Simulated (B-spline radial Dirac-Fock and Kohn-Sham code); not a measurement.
**An X-ray data sheet for Np, step by step**

Wanted for the free neptunium atom: its X-ray form factor and Compton profile, the binding energy of each subshell and how cheaper methods do for the levels.

The numbers are computed with B-spline radial Dirac-Fock and Kohn-Sham code (version 3): a free atom or ion on a radial basis; each step names its model.

## (1) The system

The Np atom, configuration [Rn] 5f3 6d1 7s2 7p1 (not the ground configuration).

* nuclear charge: 93
* electrons: 93
* mass number: 237
* nuclear rms radius: 5.7436 fm

Outer shells as boxes (Hund's rule, for the drawing alone; heavy ions are jj-coupled, and the calculation averages over the configuration):

```
[Rn] core
5f [↑ ][↑ ][↑ ][  ][  ][  ][  ]
6d [↑ ][  ][  ][  ][  ]
7s [↑↓]
7p [↑ ][  ][  ]
```

## (2) Form factor and Compton profile

Model: Dirac-Fock average of configuration, finite nucleus; form factor of the spherical density, Waller-Hartree incoherent function, impulse-approximation Compton profiles.

Recorded inputs:

```ini
task = scatter
Z = 93
charge = 0
configuration = 1s2 2s2 2p6 3s2 3p6 3d10 4s2 4p6 4d10 4f14 5s2 5p6 5d10 5f3 6s2 6p6 6d1 7s2 7p1
mass_number = 237
rms_radius = 5.7436  # fm
s = [0.0, 0.07, 0.09, 0.1, 0.13, 0.15, 0.19, 0.23, 0.28, 0.34, 0.42, 0.51, 0.62, 0.75, 0.92, 1.12, 1.37, 1.66, 2.03, 2.48, 3.02, 3.68, 4.49]  # 1/A
pz = [0, 0.1, 0.14, 0.19, 0.26, 0.36, 0.5, 0.69, 0.96, 1.3, 1.8, 2.5, 3.5, 4.8, 6.6, 9.1, 13.0, 17.0, 24.0, 33.0, 46.0]  # a.u.
photon_energy = [2000, 17479.3, 20000, 30000, 50000, 200000, 500000, 1000000]  # eV
```

The program writes no log. Results of the run, from its result record (rounded, main fields):

```text
{
  "status": "converged",
  "form_factor [e]": [93.0, 89.369, 87.618, 86.718, 84.002, 82.204, 78.652, 75.169, 70.973, 66.292, 60.773, 55.45, 49.892, 44.317, 38.343, 32.772, 27.235, 22.194, 17.726, 14.609, 12.371, 10.055, 7.6182],
  "incoherent": [4.7501e-11, 4.0255, 5.5399, 6.2631, 8.3172, 9.6205, 12.122, 14.486, 17.278, 20.449, 24.268, 27.986, 32.089, 36.583, 41.844, 47.076, 52.168, 56.829, 61.89, 67.169, 72.206, 76.53, 80.091],
  "compton_total [1/a.u.]": [14.628, 14.232, 13.866, 13.282, 12.348, 11.103, 9.9388, 9.0642, 8.002, 6.7614, 5.6317, 4.664, 3.438, 2.509, 1.9137, 1.283, 0.70597, 0.43276, 0.21241, 0.10035, 0.041944],
  "shells": ["1s1/2", "2s1/2", "2p1/2", "2p3/2", "3s1/2", "3p1/2", "3p3/2", "3d3/2", "3d5/2", "4s1/2", "4p1/2", "4p3/2", "4d3/2", "4d5/2", "4f5/2", "4f7/2", "5s1/2", "5p1/2", "5p3/2", "5d3/2", "5d5/2", "5f5/2", "5f7/2", "6s1/2", "6p1/2", "6p3/2", "6d3/2", "6d5/2", "7s1/2", "7p1/2", "7p3/2"],
  "occupation": [2.0, 2.0, 2.0, 4.0, 2.0, 2.0, 4.0, 4.0, 6.0, 2.0, 2.0, 4.0, 4.0, 6.0, 6.0, 8.0, 2.0, 2.0, 4.0, 4.0, 6.0, 1.2857, 1.7143, 2.0, 2.0, 4.0, 0.4, 0.6, 2.0, 0.33333, 0.66667],
  "mean_momentum [a.u.]": [113.66, 40.378, 52.339, 41.855, 19.982, 23.766, 20.623, 24.788, 23.842, 10.684, 12.039, 10.74, 12.082, 11.692, 12.781, 12.592, 5.3392, 5.7455, 5.1454, 5.2226, 5.0436, 3.9573, 3.8726, 2.3196, 2.3563, 2.0246, 1.5268, 1.4571, 0.70017, 0.60938, 0.53041],
  "r2 [bohr^2]": 125.0,
  "r_inverse [1/bohr]": 801.79,
  "r1 [bohr]": 61.41,
  "coherent [b]": [4934.4, 1277.1, 1089.7, 642.83, 311.96, 30.724, 5.7193, 1.514],
  "incoherent_cross_section [b]": [4.3232, 24.745, 26.432, 31.227, 36.093, 34.643, 26.113, 19.404],
  "radial_jk": {
    "5f": {"j0": [1.0, 0.93061, 0.88833, 0.86427, 0.78297, 0.72329, 0.59816, 0.47458, 0.33451, 0.19836, 0.075168, 0.0029888, -0.024157, -0.016465, 0.0065429, 0.021888, 0.021861, 0.012116, 0.0018992, -0.0027261, -0.0027837, -0.0013989, -0.0003743], "j2": [0.0, 0.027255, 0.043349, 0.052322, 0.081601, 0.10198, 0.1412, 0.17429, 0.20264, 0.21595, 0.20432, 0.16717, 0.112, 0.056528, 0.013337, -0.0036809, -0.0014246, 0.0067687, 0.011214, 0.0094049, 0.005146, 0.0017928, 0.00024208], "j4": [0.0, 0.00036656, 0.00095702, 0.0014203, 0.0036924, 0.0060807, 0.013212, 0.023361, 0.039192, 0.059983, 0.084892, 0.10301, 0.10847, 0.096766, 0.06814, 0.035469, 0.0099548, -0.00060645, -0.00015011, 0.0040033, 0.0059616, 0.0050217, 0.0029472], "j6": [0.0, 4.0347e-06, 1.7197e-05, 3.1284e-05, 0.00013405, 0.00028833, 0.00096318, 0.002382, 0.0055737, 0.011694, 0.023034, 0.037601, 0.053438, 0.064807, 0.066298, 0.05485, 0.034336, 0.014984, 0.0025291, -0.0005471, 0.0013372, 0.0033519, 0.0035743], "r2": 2.0042, "r4": 7.9269, "r6": 58.743},
    "6d": {"j0": [1.0, 0.73151, 0.59637, 0.52788, 0.33554, 0.22735, 0.07186, -0.0093122, -0.039932, -0.027752, 0.0028327, 0.01991, 0.017716, 0.0060002, -0.002272, -0.0013753, 0.0024255, 0.0030192, 0.0010241, -0.00018335, 0.00017669, 0.00067386, 0.00053831], "j2": [0.0, 0.10013, 0.14381, 0.1637, 0.20864, 0.22367, 0.21952, 0.18376, 0.12304, 0.058375, 0.0083172, -0.0076002, -0.0019493, 0.0078973, 0.010099, 0.0046689, -0.00025228, -0.00045577, 0.0012777, 0.0015382, 0.00054628, -5.3525e-05, 9.3467e-05], "j4": [0.0, 0.0051446, 0.012148, 0.01703, 0.036497, 0.052089, 0.083102, 0.10596, 0.11661, 0.10628, 0.073051, 0.035628, 0.0077883, -0.0021578, 0.00099163, 0.0058117, 0.0053654, 0.0018223, -0.00026155, 0.000247, 0.0009853, 0.00073374, 0.00015329], "r2": 8.6931, "r4": 131.34, "r6": 3297.2},
    "7p": {"j0": [1.0, 0.27428, 0.092143, 0.033013, -0.044232, -0.045132, -0.012827, 0.011836, 0.018013, 0.0094285, -0.00082021, -0.0027795, 0.00013096, 0.0021161, 0.0012514, -0.00015001, -0.00017924, 0.00036243, 0.00035243, 2.6377e-05, -1.4943e-05, 0.00010078, 9.7668e-05], "j2": [0.0, 0.22276, 0.23093, 0.21873, 0.1483, 0.096567, 0.023542, -0.0049661, -0.0066662, 0.0030701, 0.0089759, 0.0062249, 0.0012001, -0.00073428, 0.00033471, 0.0012093, 0.00063041, -4.9592e-05, 6.3824e-06, 0.00024468, 0.00015455, -5.8198e-07, 7.4504e-06], "r2": 33.761, "r4": 1827.2, "r6": 150090.0}
  }
}
```

The scattering functions against s = sin θ / λ:

| s (1/Å) | f (e) | f / N | S(s) |
| --- | --- | --- | --- |
| 0 | 93.00 | 1.000 | 0 |
| 0.0900 | 87.62 | 0.942 | 5.540 |
| 0.130 | 84.00 | 0.903 | 8.317 |
| 0.190 | 78.65 | 0.846 | 12.12 |
| 0.280 | 70.97 | 0.763 | 17.28 |
| 0.420 | 60.77 | 0.653 | 24.27 |
| 0.620 | 49.89 | 0.536 | 32.09 |
| 0.920 | 38.34 | 0.412 | 41.84 |
| 1.37 | 27.23 | 0.293 | 52.17 |
| 2.03 | 17.73 | 0.191 | 61.89 |
| 3.02 | 12.37 | 0.133 | 72.21 |
| 4.49 | 7.618 | 0.082 | 80.09 |

## (3) Core and valence levels

Model: Dirac-Fock average of configuration, Delta-SCF, finite nucleus, first-order Breit with its frequency dependence, self-energy and vacuum polarisation.

Settings, as recorded:

```ini
task = binding
```

The program writes no log. Results of the run, from its result record (rounded, main fields):

```text
{
  "status": "converged",
  "shells": ["K", "L1", "L2", "L3", "M1", "M2", "M3", "M4", "M5", "N1", "N2", "N3", "N4", "N5", "N6", "N7", "O1", "O2", "O3", "O4", "O5", "O6,7", "P1", "P2", "P3", "P4,5", "Q1", "Q2,3"],
  "total_energy_parts [Ha]": [-28846.7055, 43.7256569, -4.60535906, -1.05905467, 35.5116418, -8.52026864],
  "koopmans [eV]": [119549.0, 22618.0, 21791.6, 17748.2, 5822.68, 5447.55, 4503.77, 3914.1, 3725.2, 1546.45, 1375.66, 1125.13, 852.51, 806.263, 446.84, 434.836, 367.035, 297.637, 237.763, 132.452, 123.282, 16.957, 66.5705, 43.5434, 32.427, 8.35148, 7.64536, 3.86513],
  "dirac_coulomb [eV]": [119442.0, 22553.6, 21721.2, 17684.1, 5785.65, 5408.88, 4468.57, 3875.13, 3687.36, 1528.55, 1357.58, 1108.87, 835.944, 790.23, 429.953, 418.234, 359.065, 289.929, 230.922, 126.323, 117.402, 13.3632, 63.8701, 41.0524, 30.3958, 7.37506, 7.265, 3.74962],
  "gaunt [eV]": [-551.768, -67.3292, -113.565, -71.5713, -13.2906, -22.4831, -13.6586, -9.98274, -6.97474, -2.99678, -5.21184, -2.81622, -1.57279, -0.856032, 0.156328, 0.479498, -0.602665, -1.058, -0.48571, -0.128926, 0.00531232, 0.154532, -0.0944712, -0.159778, -0.0535798, 0.0157388, -0.00514983, -0.00559945],
  "retardation [eV]": [40.4931, 6.30285, 11.2102, 11.3061, 1.3138, 2.2047, 2.21886, 1.069, 1.02658, 0.314871, 0.52862, 0.501819, 0.161104, 0.153644, -0.079623, -0.0789148, 0.0597929, 0.102338, 0.0983253, 0.00997626, 0.00993944, -0.0220591, 0.00783615, 0.0136783, 0.0129569, -0.00159405, -3.88686e-05, 0.00100449],
  "breit_frequency [eV]": [12.9098, -1.06516, -0.438583, 5.83651, -0.286743, -0.470895, 1.24295, -0.0975692, 0.0356904, -0.0868497, -0.150366, 0.318468, -0.0401687, -0.00442695, -0.0295662, -0.0236523, -0.0253169, -0.0411005, 0.0712896, -0.0115062, -0.00419079, -0.00504326, -0.00599644, -0.00853543, 0.0119453, -0.00116231, -0.00114275, 0.000660912],
  "self_energy [eV]": [-356.592, -58.6711, -5.39581, -5.36972, -13.7776, -1.6036, -1.4088, 0.89678, 0.417386, -3.6568, -0.337, -0.290619, 0.286843, 0.170579, 0.25606, 0.210731, -0.882601, -0.0368726, -0.0266784, 0.0948478, 0.0703305, 0.0532468, -0.171656, 0.00895601, 0.0120936, 0.0193561, -0.018649, 0.00483953],
  "vacuum_polarisation [eV]": [90.5056, 14.3756, 1.73948, -0.431696, 3.36435, 0.446816, -0.137033, -0.154685, -0.144273, 0.900837, 0.108544, -0.0505565, -0.0520947, -0.0492543, -0.0403055, -0.039374, 0.219586, 0.0179608, -0.0200782, -0.0178152, -0.0169284, -0.0100503, 0.0431642, -9.9406e-05, -0.00726, -0.00424077, 0.00488475, -0.00142467],
  "binding [eV]": [118678.0, 22447.2, 21614.8, 17623.9, 5762.97, 5386.97, 4456.83, 3866.86, 3681.72, 1523.03, 1352.52, 1106.53, 834.727, 789.644, 430.216, 418.782, 357.834, 288.914, 230.559, 126.27, 117.467, 13.5338, 63.649, 40.9066, 30.3719, 7.40316, 7.2449, 3.7491],
  "mean_radius [bohr]": [0.0134399, 0.0555928, 0.0450075, 0.0553344, 0.144676, 0.135966, 0.154458, 0.133318, 0.138771, 0.314277, 0.312639, 0.347944, 0.344553, 0.355274, 0.344182, 0.349457, 0.657069, 0.682951, 0.757584, 0.845839, 0.872914, 1.30403, 1.44031, 1.58841, 1.80572, 2.77973, 3.86533, 5.68379]
}
```

total_energy_parts: Dirac-Coulomb, Gaunt, retardation, frequency dependence, self-energy, vacuum polarisation. 

Each level as Koopmans' value plus corrections (eV):

```csv
level,-ε,relaxation,Breit,QED,binding
K (1s),119549.1,-106.84,-498.36,-266.09,118677.8
L1 (2s),22618.0,-64.44,-62.09,-44.30,22447.2
L2 (2p1/2),21791.6,-70.36,-102.79,-3.66,21614.8
L3 (2p3/2),17748.2,-64.07,-54.43,-5.80,17623.9
M1 (3s),5822.7,-37.04,-12.26,-10.41,5763.0
M2 (3p1/2),5447.6,-38.67,-20.75,-1.16,5387.0
M3 (3p3/2),4503.8,-35.20,-10.20,-1.55,4456.8
M4 (3d3/2),3914.1,-38.97,-9.01,0.74,3866.9
M5 (3d5/2),3725.2,-37.83,-5.91,0.27,3681.7
N1 (4s),1546.5,-17.90,-2.77,-2.76,1523.0
N2 (4p1/2),1375.7,-18.08,-4.83,-0.23,1352.5
N3 (4p3/2),1125.1,-16.26,-2.00,-0.34,1106.5
N4 (4d3/2),852.5,-16.57,-1.45,0.23,834.7
N5 (4d5/2),806.3,-16.03,-0.71,0.12,789.6
N6 (4f5/2),446.8,-16.89,0.05,0.22,430.2
N7 (4f7/2),434.8,-16.60,0.38,0.17,418.8
O1 (5s),367.0,-7.97,-0.57,-0.66,357.8
O2 (5p1/2),297.6,-7.71,-1.00,-0.02,288.9
O3 (5p3/2),237.8,-6.84,-0.32,-0.05,230.6
O4 (5d3/2),132.5,-6.13,-0.13,0.08,126.3
O5 (5d5/2),123.3,-5.88,0.01,0.05,117.5
"O6,7 (5f)",16.96,-3.59,0.13,0.04,13.53
P1 (6s),66.57,-2.70,-0.09,-0.13,63.65
P2 (6p1/2),43.54,-2.49,-0.15,0.01,40.91
P3 (6p3/2),32.43,-2.03,-0.03,0.00,30.37
"P4,5 (6d)",8.35,-0.98,0.01,0.02,7.40
Q1 (7s),7.65,-0.38,-0.01,-0.01,7.24
"Q2,3 (7p)",3.87,-0.12,0.00,0.00,3.75
```

X-ray lines as differences of these levels:

```csv
line,energy (eV)
Kβ2' (K-N3),117571.2
Kβ2'' (K-N2),117325.3
Kβ1 (K-M3),114220.9
Kβ3 (K-M2),113290.8
Kα1 (K-L3),101053.9
Kα2 (K-L2),97063.0
Lγ4 (L1-O3),22216.6
Lγ6 (L2-O4),21488.5
Lγ3 (L1-N3),21340.6
Lγ2 (L1-N2),21094.7
Lγ1 (L2-N4),20780.1
Lγ5 (L2-N1),20091.8
Lβ3 (L1-M3),17990.3
Lβ1 (L2-M4),17747.9
```

## (4) Dirac PBE, for comparison

Model: Dirac-Kohn-Sham PBE, finite nucleus, spherical and without spin polarisation.

Settings, as recorded:

```ini
task = binding-ladder
method = pbe,pbe
relativity = dirac
```

The program writes no log. Results of the run, from its result record (rounded, main fields):

```text
{
  "status": "converged",
  "shells": ["K", "L1", "L2", "L3", "M1", "M2", "M3", "M4", "M5", "N1", "N2", "N3", "N4", "N5", "N6", "N7", "O1", "O2", "O3", "O4", "O5", "O6,7", "P1", "P2", "P3", "P4,5", "Q1", "Q2,3"],
  "minus_eigenvalue [eV]": [118742.0, 22276.3, 21512.2, 17473.7, 5649.99, 5296.99, 4363.89, 3798.13, 3609.88, 1455.28, 1294.64, 1050.03, 792.486, 747.627, 409.067, 397.266, 331.256, 268.177, 209.417, 116.44, 107.646, 9.91085, 55.0807, 36.2869, 26.1113, 4.87517, 5.97388, 2.12789],
  "delta_scf [eV]": [119528.0, 22426.1, 21709.8, 17625.5, 5694.87, 5345.99, 4405.47, 3848.84, 3658.11, 1474.97, 1314.46, 1067.84, 810.482, 765.091, 427.326, 415.266, 340.965, 277.573, 217.968, 124.28, 115.29, 15.6202, 60.3943, 41.2266, 30.601, 8.23753, 8.63679, 4.09865],
  "total_energy [Ha]": -28859.804,
  "dirac_fock_binding [eV]": [118678.0, 22447.2, 21614.8, 17623.9, 5762.97, 5386.97, 4456.83, 3866.86, 3681.72, 1523.03, 1352.52, 1106.53, 834.727, 789.644, 430.216, 418.782, 357.834, 288.914, 230.559, 126.27, 117.467, 13.5338, 63.649, 40.9066, 30.3719, 7.40316, 7.2449, 3.7491]
}
```

Beside the Dirac-Fock ΔSCF result with Breit and QED, in eV:

```csv
level,-ε,miss,ΔSCF,miss,Dirac-Fock
K,118742.1,+64.3,119528.3,+850.5,118677.8
L1,22276.3,-170.9,22426.1,-21.1,22447.2
L2,21512.2,-102.6,21709.8,+95.0,21614.8
L3,17473.7,-150.2,17625.5,+1.6,17623.9
M1,5650.0,-113.0,5694.9,-68.1,5763.0
M2,5297.0,-90.0,5346.0,-41.0,5387.0
M3,4363.9,-92.9,4405.5,-51.4,4456.8
M4,3798.1,-68.7,3848.8,-18.0,3866.9
M5,3609.9,-71.8,3658.1,-23.6,3681.7
N1,1455.3,-67.7,1475.0,-48.1,1523.0
N2,1294.6,-57.9,1314.5,-38.1,1352.5
N3,1050.0,-56.5,1067.8,-38.7,1106.5
N4,792.5,-42.2,810.5,-24.2,834.7
N5,747.6,-42.0,765.1,-24.6,789.6
N6,409.1,-21.1,427.3,-2.9,430.2
N7,397.3,-21.5,415.3,-3.5,418.8
O1,331.3,-26.6,341.0,-16.9,357.8
O2,268.2,-20.7,277.6,-11.3,288.9
O3,209.4,-21.1,218.0,-12.6,230.6
O4,116.4,-9.8,124.3,-2.0,126.3
O5,107.6,-9.8,115.3,-2.2,117.5
"O6,7",9.91,-3.6,15.62,+2.1,13.53
P1,55.08,-8.6,60.39,-3.3,63.65
P2,36.29,-4.6,41.23,+0.3,40.91
P3,26.11,-4.3,30.60,+0.2,30.37
"P4,5",4.88,-2.5,8.24,+0.8,7.40
Q1,5.97,-1.3,8.64,+1.4,7.24
"Q2,3",2.13,-1.6,4.10,+0.3,3.75
```

## (5) Cost and miss of the cheaper method

| method | level | eigenvalue miss (%) | ΔSCF miss (%) | time |
| --- | --- | --- | --- | --- |
| Dirac PBE | K | +0.05 | +0.72 | 18 s |
| Dirac-Fock + Breit + QED | all | - | reference | 45 s |

Times cover the ground state and all hole states of a step, on one thread of a shared host; states solved in an earlier step are reused, and a first call can include compiling.

## (6) Outcome

| quantity | value |
| --- | --- |
| rms radius of the electron cloud | 1.16 bohr |
| form factor halves at | 0.70 1/Å |
| Compton profile at zero | 14.63 1/a.u. |
| deepest level listed, K (1s) | 118677.8 eV |
| least bound, Q2,3 (7p) | 3.75 eV |
| Kα1 | 101053.9 eV |
| Dirac PBE, K: eigenvalue / ΔSCF | 118742.1 / 119528.3 eV |

**Reading.** The form factor starts at the 93 electrons and halves by s = 0.70 1/Å. Incoherent scattering outweighs coherent from 200 keV on, among the energies asked. The K (1s) level lies 107 eV under Koopmans' value by relaxation alone; Breit gives -498.36 and QED -266.09 eV. Dirac PBE misses the K level by +0.1 % with its eigenvalue and by +0.7 % with ΔSCF. Breit and QED terms, which only the reference holds, shift this level by tenths of a per cent, so the eigenvalue's nearness can be cancellation. The Hartree-Fock and Dirac-Fock values hold no electron correlation.
